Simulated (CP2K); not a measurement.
# GFN1-xTB run of C3H7I (1-iodopropane), part 2 of 2

CP2K 2026.2. Earlier steps stand in the parts before.

### Step 3. The distorted shape at the same level

molecule.xyz

```xyz
11

C     -0.228854     1.591741    -0.032066
C      0.159946     0.196141    -0.480966
C      0.029746    -0.863259     0.587634
I     -2.006854    -1.205859     1.195634
H     -0.066454     2.317041    -0.831566
H     -1.282454     1.634441     0.252234
H      0.363346     1.906641     0.831634
H     -0.421754    -0.096959    -1.359666
H      1.212646     0.192341    -0.793666
H      0.550646    -0.593159     1.505234
H      0.478900    -2.129600     0.148100
```

job.inp

```
&GLOBAL
   PROJECT_NAME job
   RUN_TYPE ENERGY
   PRINT_LEVEL MEDIUM
&END
&FORCE_EVAL
   METHOD QS
   &DFT
      &QS
         METHOD XTB
         EPS_DEFAULT 1.0E-10
         &XTB
            GFN_TYPE 1
            CHECK_ATOMIC_CHARGES F
         &END
      &END
      &POISSON
         PERIODIC NONE
         POISSON_SOLVER ANALYTIC
      &END
      ! SCF settings
      &SCF
         SCF_GUESS ATOMIC
         EPS_SCF 1.0E-06
         MAX_SCF 50
         &OT
            MINIMIZER CG
            PRECONDITIONER FULL_SINGLE_INVERSE
         &END
         &OUTER_SCF
            EPS_SCF 1.0E-06
            MAX_SCF 5
         &END
      &END
      &PRINT
         &MOMENTS
            PERIODIC F
            REFERENCE COM
            MAX_MOMENT 1
         &END
         &MO_CUBES
            NLUMO 3
            NHOMO -1
            WRITE_CUBE F
         &END
         &HIRSHFELD OFF
         &END
      &END
   &END
   ! atoms, cell and kinds
   &SUBSYS
      ! vacuum box
      &CELL
         ABC 11.2 12.4 10.9
         PERIODIC NONE
      &END
      &TOPOLOGY
         COORD_FILE_NAME molecule.xyz
         COORD_FILE_FORMAT XYZ
         &CENTER_COORDINATES
         &END
      &END
   &END
&END
```

Started as:

```console
$ OMP_NUM_THREADS=1 cp2k.psmp job.inp > job.out
```

What it wrote:

```text
CP2K| version string:                                       CP2K version 2026.2
 CP2K| Input file name                                                   job.inp

 GLOBAL| Basis set file name                                           BASIS_SET
 GLOBAL| Potential file name                                           POTENTIAL
 GLOBAL| Coordinate file name                                       molecule.xyz
 GLOBAL| Method name                                                        CP2K
 GLOBAL| Project name                                                        job
 GLOBAL| Run type                                                         ENERGY
 GLOBAL| FFT library                                                       FFTW3
 GLOBAL| Diagonalization library                                       ScaLAPACK
 GLOBAL| Global print level                                               MEDIUM
 GLOBAL| Total number of message passing processes                             1
 GLOBAL| Number of threads for this process                                    1
 GLOBAL| CPU model name                                                  UNKNOWN

 CELL| Volume [angstrom^3]:                                          1513.792000
 CELL| Vector a [angstrom]:      11.200     0.000     0.000   |a| =    11.200000
 CELL| Vector b [angstrom]:       0.000    12.400     0.000   |b| =    12.400000
 CELL| Vector c [angstrom]:       0.000     0.000    10.900   |c| =    10.900000
 CELL| Angle (b,c), alpha [degree]:                                    90.000000
 CELL| Angle (a,c), beta  [degree]:                                    90.000000
 CELL| Angle (a,b), gamma [degree]:                                    90.000000
 CELL| Numerically orthorhombic:                                             YES
 CELL| Periodicity                                                          NONE

 GENERATE|  Preliminary Number of Bonds generated:                             0
 GENERATE|  Achieved consistency in connectivity generation.

 xTB| Parameter file                                             xTB1_parameters
 xTB| Basis expansion STO-NG                                                   6
 xTB| Basis expansion STO-NG for Hydrogen                                      4
 xTB| Repulsive pair potential accuracy                               0.1000E-09
 xTB| Repulsive enhancement factor                                      0.000000
 xTB| Halogen interaction potential                                            T
 xTB| Halogen interaction potential cutoff radius                         20.000
 xTB| Nonbonded interactions                                                   F
 xTB| vdW potential type:                                              DFTD3(BJ)
 xTB| D3 Dispersion: Parameter                                         dftd3.dat
 xTB| Huckel constants ks kp kd                        1.850     2.250     2.000
 xTB| Huckel constants ksp k2sh                                  2.080     2.850
 xTB| Mataga-Nishimoto exponent                                            2.000
 xTB| Repulsion potential exponent                                         1.500
 xTB| Coordination number scaling kcn(s) kcn(p) kc     0.006    -0.003    -0.005
 xTB| Electronegativity scaling                                           -0.007
 xTB| Halogen potential scaling kxr kx2                          1.300     0.440
 xTB| SCC mixer:                                                       AUTO
 xTB| tblite accuracy:                                                 1.000E+00
 xTB| tblite SCC mixer damping:                                            0.400
 xTB| tblite SCC mixer iterations:                                           250
 xTB| tblite SCC mixer memory:                                               250
 xTB| tblite SCC mixer solver:                                         GVD
 xTB| tblite SCC mixer omega0:                                         1.000E-02
 xTB| tblite SCC mixer min weight:                                     1.000E+00
 xTB| tblite SCC mixer max weight:                                     1.000E+05
 xTB| tblite SCC mixer weight factor:                                  1.000E-02

 vdW POTENTIAL|                                                   Pair Potential
 vdW POTENTIAL|          DFT-D3 (Version 3.1)
 vdW POTENTIAL|          Potential Form: S. Grimme et al, JCP 132: 154104 (2010)
 vdW POTENTIAL|          BJ Damping: S. Grimme et al, JCC 32: 1456 (2011)
 vdW POTENTIAL|          Cutoff Radius [Bohr]:                             15.00
 vdW POTENTIAL|          s6 Scaling Factor:                               1.0000
 vdW POTENTIAL|          a1 Damping Factor:                               0.6300
 vdW POTENTIAL|          s8 Scaling Factor:                               2.4000
 vdW POTENTIAL|          a2 Damping Factor:                               5.0000
 vdW POTENTIAL|          Cutoff for CN calculation:                   0.1000E-05

 ATOMIC KIND INFORMATION

  1. Atomic kind: C                                     Number of atoms:       3

     Orbital Basis Set                                             Carbon_STO-6G

       Number of orbital shell sets:                                           2
       Number of orbital shells:                                               2
       Number of primitive Cartesian functions:                               12
       Number of Cartesian basis functions:                                    4
       Number of spherical basis functions:                                    4
       Norm type:                                                              2

     AE Potential information for                                         Carbon
       Gaussian exponent of the core charge distribution:               3.373250
       Electronic configuration (s p d ...):                       2   2   0   0

  2. Atomic kind: I                                     Number of atoms:       1

     Orbital Basis Set                                             Iodine_STO-6G

       Number of orbital shell sets:                                           3
       Number of orbital shells:                                               3
       Number of primitive Cartesian functions:                               18
       Number of Cartesian basis functions:                                   10
       Number of spherical basis functions:                                    9
       Norm type:                                                              2

     AE Potential information for                                         Iodine
       Gaussian exponent of the core charge distribution:               1.130646
       Electronic configuration (s p d ...):                       2   5   0   0

  3. Atomic kind: H                                     Number of atoms:       7

     Orbital Basis Set                                           Hydrogen_STO-4G

       Number of orbital shell sets:                                           2
       Number of orbital shells:                                               2
       Number of primitive Cartesian functions:                               16
       Number of Cartesian basis functions:                                    2
       Number of spherical basis functions:                                    2
       Norm type:                                                              2

     AE Potential information for                                       Hydrogen
       Gaussian exponent of the core charge distribution:              12.500000
       Electronic configuration (s p d ...):                       1   0   0   0

 MOLECULE KIND INFORMATION

 All atoms are their own molecule, skipping detailed information

 TOTAL NUMBERS AND MAXIMUM NUMBERS

  Total number of            - Atomic kinds:                                   3
                             - Atoms:                                         11
                             - Shell sets:                                    23
                             - Shells:                                        23
                             - Primitive Cartesian functions:                166
                             - Cartesian basis functions:                     36
                             - Spherical basis functions:                     35

  Maximum angular momentum of the orbital basis functions:                     2

 MODULE QUICKSTEP: ATOMIC COORDINATES IN ANGSTROM

   Atom Kind Element         X             Y             Z       Z(eff)     Mass
      1    1 C     6      5.768250      7.698021      5.345150   4.0000  12.0107
      2    1 C     6      6.157050      6.302420      4.896250   4.0000  12.0107
      3    1 C     6      6.026850      5.243020      5.964850   4.0000  12.0107
      4    2 I    53      3.990250      4.900420      6.572850   7.0000 126.9045
      5    3 H     1      5.930650      8.423321      4.545650   1.0000   1.0079
      6    3 H     1      4.714650      7.740721      5.629450   1.0000   1.0079
      7    3 H     1      6.360450      8.012920      6.208850   1.0000   1.0079
      8    3 H     1      5.575350      6.009320      4.017550   1.0000   1.0079
      9    3 H     1      7.209750      6.298621      4.583550   1.0000   1.0079
     10    3 H     1      6.547750      5.513120      6.882450   1.0000   1.0079
     11    3 H     1      6.476004      3.976679      5.525316   1.0000   1.0079

 SCF PARAMETERS         Density guess:                                    ATOMIC
                        --------------------------------------------------------
                        max_scf:                                              50
                        max_scf_history:                                       0
                        max_diis:                                              4
                        --------------------------------------------------------
                        eps_scf:                                        1.00E-06
                        eps_scf_history:                                0.00E+00
                        eps_diis:                                       0.00E+00
                        eps_eigval:                                     1.00E-05
                        --------------------------------------------------------
                        level_shift [a.u.]:                             0.000000
                        --------------------------------------------------------
                        Outer loop SCF in use
                        No variables optimised in outer loop
                        eps_scf                                         1.00E-06
                        max_scf                                                5
                        No outer loop optimization
                        step_size                                       5.00E-01

 PW_GRID| Information for grid number                                          1
 PW_GRID| Cutoff [a.u.]                                                      1.0
 PW_GRID| spherical cutoff:                                                   NO
 PW_GRID|   Bounds   1             -4       4                Points:           9
 PW_GRID|   Bounds   2             -6       5                Points:          12
 PW_GRID|   Bounds   3             -4       4                Points:           9
 PW_GRID| Volume element (a.u.^3)   10.51         Volume (a.u.^3)     10215.5749
 PW_GRID| Grid span                                                    FULLSPACE

 POISSON| Solver                                                        ANALYTIC
 POISSON| Periodicity                                                       NONE

 Extrapolation method: initial_guess

 Number of electrons:                                                         26
 Number of occupied orbitals:                                                 13
 Number of molecular orbitals:                                                13

 Number of orbital functions:                                                 35
 Number of independent orbital functions:                                     35

 SCF WAVEFUNCTION OPTIMIZATION

  ----------------------------------- OT ---------------------------------------
  Minimizer      : CG                  : conjugate gradient
  Preconditioner : FULL_SINGLE_INVERSE : inversion of
                                         H + eS - 2*(Sc)(c^T*H*c+const)(Sc)^T
  Precond_solver : DEFAULT
  Line search    : 2PNT                : 2 energies, one gradient
  stepsize       :    0.08000000                  energy_gap     :    0.08000000
  eps_taylor     :   0.10000E-15                  max_taylor     :             4
  ----------------------------------- OT ---------------------------------------

  Step     Update method      Time    Convergence         Total energy    Change
  ------------------------------------------------------------------------------
     1 OT CG       0.80E-01    0.0     0.01738781       -14.0253611326 -1.40E+01
     - OT LS       0.60E-01    0.0                      -14.0289693245
     2 OT CG       0.60E-01    0.0     0.00194460       -14.0294295820 -4.07E-03
     - OT LS       0.11E+00    0.0                      -14.0295054167
     3 OT CG       0.11E+00    0.0     0.00047185       -14.0295279268 -9.83E-05
     - OT LS       0.13E+00    0.0                      -14.0295345966
     4 OT CG       0.13E+00    0.0     0.00012028       -14.0295347583 -6.83E-06
     - OT LS       0.15E+00    0.0                      -14.0295352423
     5 OT CG       0.15E+00    0.0     0.00004084       -14.0295352464 -4.88E-07
     - OT LS       0.12E+00    0.0                      -14.0295352898
     6 OT CG       0.12E+00    0.0     0.00001779       -14.0295352922 -4.58E-08
     - OT LS       0.10E+00    0.0                      -14.0295352991
     7 OT CG       0.10E+00    0.0     0.00000790       -14.0295352994 -7.18E-09
     - OT LS       0.12E+00    0.0                      -14.0295353011
     8 OT CG       0.12E+00    0.0     0.00000235       -14.0295353011 -1.74E-09
     - OT LS       0.16E+00    0.0                      -14.0295353013
     9 OT CG       0.16E+00    0.0     0.00000076       -14.0295353013 -1.98E-10

  *** SCF run converged in     9 steps ***

  Core Hamiltonian energy:                                    -14.15918371665717
  Repulsive potential energy:                                   0.13290086462806
  Electronic energy:                                            0.00072681315908
  DFTB3 3rd order energy:                                      -0.00002139479740
  Dispersion energy:                                           -0.00395786765363
  Correction for halogen bonding:                               0.00000000000000

  Total energy:                                               -14.02953530132107

  outer SCF iter =    1 RMS gradient =   0.76E-06 energy =        -14.0295353013
  outer SCF loop converged in   1 iterations or   17 steps

 MULLIKEN POPULATION ANALYSIS

  # Atom   Element   Kind        Atomic population                    Net charge
       1     C          1                 4.083280                     -0.083280
       2     C          1                 4.036994                     -0.036994
       3     C          1                 3.998061                      0.001939
       4     I          2                 7.034319                     -0.034319
       5     H          3                 0.969449                      0.030551
       6     H          3                 0.975400                      0.024600
       7     H          3                 0.972547                      0.027453
       8     H          3                 0.976734                      0.023266
       9     H          3                 0.973661                      0.026339
      10     H          3                 0.976773                      0.023227
      11     H          3                 1.002782                     -0.002782
 # Total charge                          26.000000                      0.000000

 TB_DIPOLE| Dipole type                                             non-periodic
 TB_DIPOLE| Ref. Point [Bohr]       8.50586114       9.99769595      11.85537937
 TB_DIPOLE| Moment [a.u.]           0.17395802       0.10996404      -0.06385151
 TB_DIPOLE| Moment [Debye]          0.44215714       0.27950069      -0.16229432
 TB_DIPOLE| Derivative [a.u.]       0.00000000       0.00000000       0.00000000

 -------------------------------------------------------------------------------
 ----                             MULTIGRID INFO                            ----
 -------------------------------------------------------------------------------
 total grid count     :          2162              cutoff [a.u.]            1.00

 PW_GRID| Information for grid number                                          2
 PW_GRID| Cutoff [a.u.]                                                      1.0
 PW_GRID| spherical cutoff:                                                   NO
 PW_GRID|   Bounds   1             -4       4                Points:           9
 PW_GRID|   Bounds   2             -6       5                Points:          12
 PW_GRID|   Bounds   3             -4       4                Points:           9
 PW_GRID| Volume element (a.u.^3)   10.51         Volume (a.u.^3)     10215.5749
 PW_GRID| Grid span                                                    FULLSPACE

 POISSON| Solver                                                        ANALYTIC
 POISSON| Periodicity                                                       NONE

  Eigenvalues of the occupied subspace spin            1
 ---------------------------------------------
      -0.87205673     -0.65618275     -0.62565711     -0.59978496
      -0.55701690     -0.54099594     -0.52417491     -0.49973904
      -0.48702598     -0.47946616     -0.45913317     -0.40657059
      -0.40385183
 Fermi Energy [eV] :  -10.989367

 ENERGY| Total FORCE_EVAL ( QS ) energy [hartree]            -14.029535301321069

 MEMORY| Estimated peak process memory [MiB]                                 154

 -------------------------------------------------------------------------------
 ----                             MULTIGRID INFO                            ----
 -------------------------------------------------------------------------------
 total grid count     :         12367              cutoff [a.u.]            1.00

 -------------------------------------------------------------------------------
 -                                                                             -
 -                                T I M I N G                                  -
 -                                                                             -
 -------------------------------------------------------------------------------
 SUBROUTINE                       CALLS  ASD         SELF TIME        TOTAL TIME
                                MAXIMUM       AVERAGE  MAXIMUM  AVERAGE  MAXIMUM
 CP2K                                 1  1.0    0.004    0.004    0.140    0.140
 qs_energies                          1  2.0    0.000    0.000    0.082    0.082
 scf_env_do_scf                       1  3.0    0.000    0.000    0.073    0.073
 scf_env_do_scf_inner_loop           17  4.0    0.001    0.001    0.065    0.065
 qs_scf_new_mos                      17  5.0    0.000    0.000    0.060    0.060
 qs_scf_loop_do_ot                   17  6.0    0.000    0.000    0.060    0.060
 dbcsr_multiply_generic             268  9.8    0.003    0.003    0.056    0.056
 ot_scf_mini                         17  7.0    0.000    0.000    0.056    0.056
 qs_init_subsys                       1  2.0    0.002    0.002    0.052    0.052
 qs_dispersion_pairpot_init           1  3.0    0.045    0.045    0.045    0.045
 ot_mini                             17  8.0    0.000    0.000    0.030    0.030
 qs_ot_get_derivative                 9  9.0    0.000    0.000    0.027    0.027
 make_m2s                           536 10.8    0.002    0.002    0.024    0.024
 qs_ot_get_derivative_taylor          9 10.0    0.000    0.000    0.021    0.021
 multiply_cannon                    268 10.8    0.009    0.009    0.016    0.016
 -------------------------------------------------------------------------------

 -------------------------------------------------------------------------------
```

Run time: 0.32 s. Hardware: 1 thread of Arm Neoverse V2, shared host.

### Step 4. Summary of results

The summary covers parts 1 to 2.

Level: GFN1-xTB.

| quantity | value |
| --- | --- |
| first shape: total energy | -14.06583 Eh |
| first shape: dipole moment (from atomic charges alone) | 0.54 D |
| first shape: HOMO energy | -10.99 eV |
| first shape: dispersion energy | -10.09 kJ/mol |
| distorted shape: total energy | -14.02954 Eh |
| distorted shape: dipole moment (from atomic charges alone) | 0.55 D |
| distorted shape: HOMO energy | -10.99 eV |
| distorted shape: dispersion energy | -10.39 kJ/mol |
| energy change with the C3–H11 bond stretched from 1.087 to 1.414 Å | 0.988 eV |

In words: With the C3–H11 bond stretched from 1.087 to 1.414 Å the energy rises by 0.99 eV (22.8 kcal/mol). The first shape isn't relaxed at this level, so the change isn't measured from a minimum. The dipole (first shape) comes from point charges on the atoms alone, without atomic dipoles, so it is partial. The dipole (distorted shape) comes from point charges on the atoms alone, without atomic dipoles, so it is partial.
